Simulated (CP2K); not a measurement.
# AlSi2NH8 (SMILES N[SiH2][SiH2][AlH2]), step by step, part 2 of 2

CP2K 2026.2. The steps go on from the part before.

## (5) Energy and forces at GFN1-xTB (run 4)

File job.inp:

```
&GLOBAL
   PROJECT job
   RUN_TYPE ENERGY_FORCE
   PRINT_LEVEL MEDIUM
&END GLOBAL
&FORCE_EVAL
   METHOD QUICKSTEP
   &DFT
      CHARGE 0
      MULTIPLICITY 1
      # Quickstep
      &QS
         METHOD XTB
         EPS_DEFAULT 1.0E-10
         &XTB
            GFN_TYPE 1
            CHECK_ATOMIC_CHARGES F
         &END XTB
      &END QS
      # isolated system
      &POISSON
         PERIODIC NONE
         POISSON_SOLVER ANALYTIC
      &END POISSON
      # SCF settings
      &SCF
         SCF_GUESS ATOMIC
         EPS_SCF 1.0E-06
         MAX_SCF 100
         ADDED_MOS 2
         &DIAGONALIZATION
            ALGORITHM STANDARD
         &END DIAGONALIZATION
         &MIXING
            METHOD BROYDEN_MIXING
            ALPHA 0.2
            NBUFFER 8
         &END MIXING
      &END SCF
      &PRINT
         &MOMENTS
            PERIODIC F
            REFERENCE COM
            MAX_MOMENT 1
         &END MOMENTS
         &MO ON
            ENERGIES T
            OCCUPATION_NUMBERS T
            NDIGITS 6
            &EACH
               QS_SCF 0
            &END EACH
            ADD_LAST NUMERIC
         &END MO
         &HIRSHFELD OFF
         &END HIRSHFELD
      &END PRINT
   &END DFT
   # atoms, cell and kinds
   &SUBSYS
      &CELL
         ABC [angstrom] 13.1 12.7 12.7
         PERIODIC NONE
      &END CELL
      &COORD
         N      5.188665     7.871635     6.381440
         Si     5.129445     6.540735     5.279320
         Si     7.133325     5.301635     5.259930
         Al     7.873695     5.183885     7.558100
         H      5.350026     7.665199     7.407101
         H      5.701075     8.698445     6.122320
         H      4.003355     5.733495     5.763410
         H      4.749535     7.168125     4.010650
         H      8.098305     5.954315     4.331960
         H      6.897155     4.001555     4.581030
         H      7.042665     5.895575     8.689350
         H      9.096645     4.507505     8.274120
      &END COORD
   &END SUBSYS
   &PRINT
      &FORCES ON
      &END FORCES
   &END PRINT
&END FORCE_EVAL
```

On the command line:

```console
OMP_NUM_THREADS=1 cp2k.psmp -i job.inp -o job.out
```

The log of the run, cut to the lines that bear on the results:

```text
CP2K| version string:                                       CP2K version 2026.2
[...]
 GLOBAL| Method name                                                        CP2K
[...]
 GLOBAL| Run type                                                   ENERGY_FORCE
[...]
                             - Atoms:                                         12
[...]
                             - Spherical basis functions:                     47
[...]
 Number of electrons:                                                         24
[...]
     1 NoMix/Diag. 0.20E+00    0.0     0.57578808       -12.4456906638 -1.24E+01
[...]
    35 Broy./Diag. 0.20E+00    0.0     0.00000037       -12.5070442771 -2.43E-08
  *** SCF run converged in    35 steps ***
[...]
 TB_DIPOLE| Moment [Debye]          0.03233062       0.94236518      -0.42945825
 TB_DIPOLE| Derivative [a.u.]       0.00000000       0.00000000       0.00000000
[...]
 ENERGY| Total FORCE_EVAL ( QS ) energy [hartree]            -12.507044376485050
 FORCES| Atomic forces [hartree/bohr]
 FORCES|   Atom     x               y               z               |f|
 FORCES|      1  1.01891688E-02 -1.36394983E-02  2.65783870E-02   3.15636774E-02
 FORCES|      2 -2.23445415E-03 -2.64776305E-03 -5.00625642E-03   6.08818839E-03
 FORCES|      3 -1.81204111E-03  1.48524306E-03  5.84720473E-03   6.29914622E-03
 FORCES|      4  4.79504836E-04 -1.28802933E-03 -4.81066511E-03   5.00314334E-03
 FORCES|      5 -6.24757675E-03  1.12196184E-02 -2.79278623E-02   3.07388605E-02
 FORCES|      6 -1.15428945E-03  6.72014244E-03  4.28142977E-03   8.05129427E-03
 FORCES|      7 -6.33382086E-04  1.50871723E-03 -1.94213629E-03   2.53954601E-03
 FORCES|      8 -2.12421438E-03 -1.02357002E-03  2.01176650E-03   3.09954622E-03
 FORCES|      9 -6.29085015E-04 -3.29998097E-03  3.49820934E-05   3.35959017E-03
 FORCES|     10  3.52679433E-03  8.41229713E-04 -1.27030251E-03   3.84182432E-03
 FORCES|     11 -3.25936037E-03  2.63587879E-03  2.54359040E-03   4.90317643E-03
 FORCES|     12  3.89893530E-03 -2.51198801E-03 -3.40137841E-04   4.65053481E-03
 FORCES| Sum     1.06251813E-16  1.16226473E-16 -9.99634403E-17
[...]
```

It took 1.1 s on 1 thread of AMD EPYC 7R43 (Zen 3), shared host; peak memory 0.19 GiB.

## (6) Energy and forces at GFN1-xTB (run 5)

File calc.inp:

```
&FORCE_EVAL
   METHOD QUICKSTEP
   &DFT
      # Quickstep
      &QS
         METHOD XTB
         EPS_DEFAULT 1.0E-10
         &XTB
            GFN_TYPE 1
            CHECK_ATOMIC_CHARGES F
         &END XTB
      &END QS
      # cluster boundary conditions
      &POISSON
         PERIODIC NONE
         POISSON_SOLVER ANALYTIC
      &END POISSON
      &SCF
         SCF_GUESS ATOMIC
         EPS_SCF 1.0E-06
         MAX_SCF 100
         ADDED_MOS 2
         &DIAGONALIZATION
            ALGORITHM STANDARD
         &END DIAGONALIZATION
         &MIXING
            METHOD BROYDEN_MIXING
            ALPHA 0.2
            NBUFFER 8
         &END MIXING
      &END SCF
      &PRINT
         &MOMENTS
            PERIODIC F
            REFERENCE COM
            MAX_MOMENT 1
         &END MOMENTS
         &MO ON
            ENERGIES T
            OCCUPATION_NUMBERS T
            NDIGITS 6
            &EACH
               QS_SCF 0
            &END EACH
            ADD_LAST NUMERIC
         &END MO
         &HIRSHFELD OFF
         &END HIRSHFELD
      &END PRINT
   &END DFT
   &SUBSYS
      &CELL
         ABC 13.1 12.7 12.7
         PERIODIC NONE
      &END CELL
      &COORD
         N      5.188665     7.871635     6.381440
         Si     5.129445     6.540735     5.279320
         Si     7.133325     5.301635     5.259930
         Al     7.873695     5.183885     7.558100
         H      5.357708     7.655370     7.455933
         H      5.701075     8.698445     6.122320
         H      4.003355     5.733495     5.763410
         H      4.749535     7.168125     4.010650
         H      8.098305     5.954315     4.331960
         H      6.897155     4.001555     4.581030
         H      7.042665     5.895575     8.689350
         H      9.096645     4.507505     8.274120
      &END COORD
   &END SUBSYS
   # extra output
   &PRINT
      &FORCES ON
      &END FORCES
   &END PRINT
&END FORCE_EVAL

&GLOBAL
   PROJECT calc
   RUN_TYPE ENERGY_FORCE
   PRINT_LEVEL MEDIUM
&END GLOBAL
```

On the command line:

```console
OMP_NUM_THREADS=1 cp2k.psmp -i calc.inp -o calc.out
```

The log of the run, cut to the lines that bear on the results:

```text
CP2K| version string:                                       CP2K version 2026.2
[...]
 GLOBAL| Method name                                                        CP2K
[...]
 GLOBAL| Run type                                                   ENERGY_FORCE
[...]
                             - Atoms:                                         12
[...]
                             - Spherical basis functions:                     47
[...]
 Number of electrons:                                                         24
[...]
     1 NoMix/Diag. 0.20E+00    0.0     0.58451476       -12.4403681436 -1.24E+01
[...]
    74 Broy./Diag. 0.20E+00    0.0     0.00000080       -12.5029637280 -1.24E-06
  *** SCF run converged in    74 steps ***
[...]
 TB_DIPOLE| Moment [Debye]          0.02156272       0.95966470      -0.41270008
 TB_DIPOLE| Derivative [a.u.]       0.00000000       0.00000000       0.00000000
[...]
 ENERGY| Total FORCE_EVAL ( QS ) energy [hartree]            -12.502963996201398
 FORCES| Atomic forces [hartree/bohr]
 FORCES|   Atom     x               y               z               |f|
 FORCES|      1  1.25914533E-02 -1.80557013E-02  4.80023505E-02   5.28088885E-02
 FORCES|      2 -2.15389376E-03 -2.80013372E-03 -4.36061747E-03   5.61203990E-03
 FORCES|      3 -1.83319749E-03  1.50030844E-03  5.84882411E-03   6.31033137E-03
 FORCES|      4  4.56156449E-04 -1.25831785E-03 -4.89237364E-03   5.07215559E-03
 FORCES|      5 -9.06275880E-03  1.55780024E-02 -5.12011855E-02   5.42804675E-02
 FORCES|      6 -7.93517551E-04  6.75849183E-03  5.34530982E-03   8.65327794E-03
 FORCES|      7 -6.22221925E-04  1.50814625E-03 -1.95454602E-03   2.54596060E-03
 FORCES|      8 -2.11036908E-03 -9.15379429E-04  2.13289747E-03   3.13700952E-03
 FORCES|      9 -6.24080121E-04 -3.30560152E-03  4.65257972E-05   3.36431896E-03
 FORCES|     10  3.53591589E-03  8.42601347E-04 -1.25888099E-03   3.84674662E-03
 FORCES|     11 -3.27385245E-03  2.65293321E-03  2.60858067E-03   4.95589120E-03
 FORCES|     12  3.89036552E-03 -2.50534969E-03 -3.16884818E-04   4.63811782E-03
 FORCES| Sum     1.05384451E-16 -3.11382864E-16 -2.49366500E-17
[...]
```

Wall time 1.2 s (1 thread of AMD EPYC 7R43 (Zen 3), shared host); peak memory 0.19 GiB.

## (7) Energy and gradient at GFN1-xTB (run 6)

File gas.inp:

```
&GLOBAL
 PROJECT gas
 RUN_TYPE ENERGY_FORCE
 PRINT_LEVEL MEDIUM
&END GLOBAL

&FORCE_EVAL
 METHOD Quickstep
 &DFT
  &QS
   METHOD XTB
   EPS_DEFAULT 1.0E-10
   &XTB
    GFN_TYPE 1
    CHECK_ATOMIC_CHARGES F
   &END XTB
  &END QS
  # no periodic images
  &POISSON
   PERIODIC NONE
   POISSON_SOLVER ANALYTIC
  &END POISSON
  # self-consistent field
  &SCF
   SCF_GUESS ATOMIC
   EPS_SCF 1.0E-06
   MAX_SCF 100
   ADDED_MOS 2
   &DIAGONALIZATION
    ALGORITHM STANDARD
   &END DIAGONALIZATION
   &MIXING
    METHOD BROYDEN_MIXING
    ALPHA 0.2
    NBUFFER 8
   &END MIXING
  &END SCF
  &PRINT
   &MOMENTS
    PERIODIC F
    REFERENCE COM
    MAX_MOMENT 1
   &END MOMENTS
   &MO ON
    ENERGIES T
    OCCUPATION_NUMBERS T
    NDIGITS 6
    &EACH
     QS_SCF 0
    &END EACH
    ADD_LAST NUMERIC
   &END MO
   &HIRSHFELD OFF
   &END HIRSHFELD
  &END PRINT
 &END DFT
 # structure
 &SUBSYS
  # vacuum box
  &CELL
   ABC 13.1 12.7 12.7
   PERIODIC NONE
  &END CELL
  &COORD
   N      5.188665     7.871635     6.381440
   Si     5.129445     6.540735     5.279320
   Si     7.133325     5.301635     5.259930
   Al     7.873695     5.183885     7.558100
   H      5.373088     7.635694     7.553693
   H      5.701075     8.698445     6.122320
   H      4.003355     5.733495     5.763410
   H      4.749535     7.168125     4.010650
   H      8.098305     5.954315     4.331960
   H      6.897155     4.001555     4.581030
   H      7.042665     5.895575     8.689350
   H      9.096645     4.507505     8.274120
  &END COORD
 &END SUBSYS
 &PRINT
  &FORCES ON
  &END FORCES
 &END PRINT
&END FORCE_EVAL
```

On the command line:

```console
OMP_NUM_THREADS=1 cp2k.psmp -i gas.inp -o gas.out
```

The log of the run, cut to the lines that bear on the results:

```text
CP2K| version string:                                       CP2K version 2026.2
[...]
 GLOBAL| Method name                                                        CP2K
[...]
 GLOBAL| Run type                                                   ENERGY_FORCE
[...]
                             - Atoms:                                         12
[...]
                             - Spherical basis functions:                     47
[...]
 Number of electrons:                                                         24
[...]
     1 NoMix/Diag. 0.20E+00    0.0     0.60503622       -12.4240617334 -1.24E+01
[...]
    53 Broy./Diag. 0.20E+00    0.0     0.00000078       -12.4896563866  4.07E-07
  *** SCF run converged in    53 steps ***
[...]
 TB_DIPOLE| Moment [Debye]         -0.00038091       0.99314338      -0.38416089
 TB_DIPOLE| Derivative [a.u.]       0.00000000       0.00000000       0.00000000
[...]
 ENERGY| Total FORCE_EVAL ( QS ) energy [hartree]            -12.489656324060009
 FORCES| Atomic forces [hartree/bohr]
 FORCES|   Atom     x               y               z               |f|
 FORCES|      1  1.46903872E-02 -2.31966388E-02  7.21165528E-02   7.71666296E-02
 FORCES|      2 -1.97184885E-03 -2.97022748E-03 -2.95489630E-03   4.63053467E-03
 FORCES|      3 -1.86878784E-03  1.53301419E-03  5.86220177E-03   6.34097075E-03
 FORCES|      4  3.80857124E-04 -1.16956110E-03 -5.06391660E-03   5.21115885E-03
 FORCES|      5 -1.19733758E-02  2.03551316E-02 -7.88889307E-02   8.23477777E-02
 FORCES|      6 -6.92600752E-05  6.90442098E-03  7.23051815E-03   9.99781070E-03
 FORCES|      7 -5.97425403E-04  1.51819362E-03 -1.97547263E-03   2.56209311E-03
 FORCES|      8 -2.09220501E-03 -7.03763761E-04  2.35196729E-03   3.22557830E-03
 FORCES|      9 -6.15693257E-04 -3.31625235E-03  7.05026785E-05   3.37365951E-03
 FORCES|     10  3.55005023E-03  8.49226374E-04 -1.23365054E-03   3.85304240E-03
 FORCES|     11 -3.30249629E-03  2.68660834E-03  2.75113725E-03   5.06883638E-03
 FORCES|     12  3.86979798E-03 -2.49015164E-03 -2.66013182E-04   4.60944190E-03
 FORCES| Sum    -5.46437895E-17  1.55691432E-16  7.29451222E-16
[...]
```

It took 1.2 s on 1 thread of AMD EPYC 7R43 (Zen 3), shared host; peak memory 0.19 GiB.

## (8) Summary of results

The summary covers parts 1 to 2.

| quantity | value |
| --- | --- |
| run 1, GFN1-xTB: total energy | -12.49737 Eh |
| run 1, GFN1-xTB: dipole moment (from atomic charges alone) | 1.02 D |
| run 1, GFN1-xTB: HOMO energy | -10.63 eV |
| run 1, GFN1-xTB: LUMO energy | -7.15 eV |
| run 1, GFN1-xTB: HOMO–LUMO gap | 3.48 eV |
| run 1, GFN1-xTB: dispersion energy | -11.68 kJ/mol |
| run 1, GFN1-xTB: largest force on an atom | 6.500 eV/Å |
| run 2, GFN1-xTB: total energy | -12.50575 Eh |
| run 2, GFN1-xTB: dispersion energy | -11.67 kJ/mol |
| run 2, GFN1-xTB: largest force on an atom | 2.805 eV/Å |
| run 3, GFN1-xTB: total energy | -12.50838 Eh |
| run 3, GFN1-xTB: dipole moment (from atomic charges alone) | 1.03 D |
| run 3, GFN1-xTB: HOMO energy | -10.62 eV |
| run 3, GFN1-xTB: LUMO energy | -7.14 eV |
| run 3, GFN1-xTB: largest force on an atom | 0.556 eV/Å |
| run 4, GFN1-xTB: total energy | -12.50704 Eh |
| run 4, GFN1-xTB: dipole moment (from atomic charges alone) | 1.04 D |
| run 4, GFN1-xTB: largest force on an atom | 1.623 eV/Å |
| run 5, GFN1-xTB: total energy | -12.50296 Eh |
| run 5, GFN1-xTB: HOMO energy | -10.61 eV |
| run 5, GFN1-xTB: LUMO energy | -7.13 eV |
| run 5, GFN1-xTB: largest force on an atom | 2.791 eV/Å |
| run 6, GFN1-xTB: total energy | -12.48966 Eh |
| run 6, GFN1-xTB: dipole moment (from atomic charges alone) | 1.06 D |
| run 6, GFN1-xTB: largest force on an atom | 4.234 eV/Å |

In words: The dipole (run 1, GFN1-xTB) comes from point charges on the atoms alone, without atomic dipoles, so it is partial. The dipole (run 2, GFN1-xTB) comes from point charges on the atoms alone, without atomic dipoles, so it is partial. The dipole (run 3, GFN1-xTB) comes from point charges on the atoms alone, without atomic dipoles, so it is partial. The dipole (run 4, GFN1-xTB) comes from point charges on the atoms alone, without atomic dipoles, so it is partial. The dipole (run 5, GFN1-xTB) comes from point charges on the atoms alone, without atomic dipoles, so it is partial. The dipole (run 6, GFN1-xTB) comes from point charges on the atoms alone, without atomic dipoles, so it is partial.
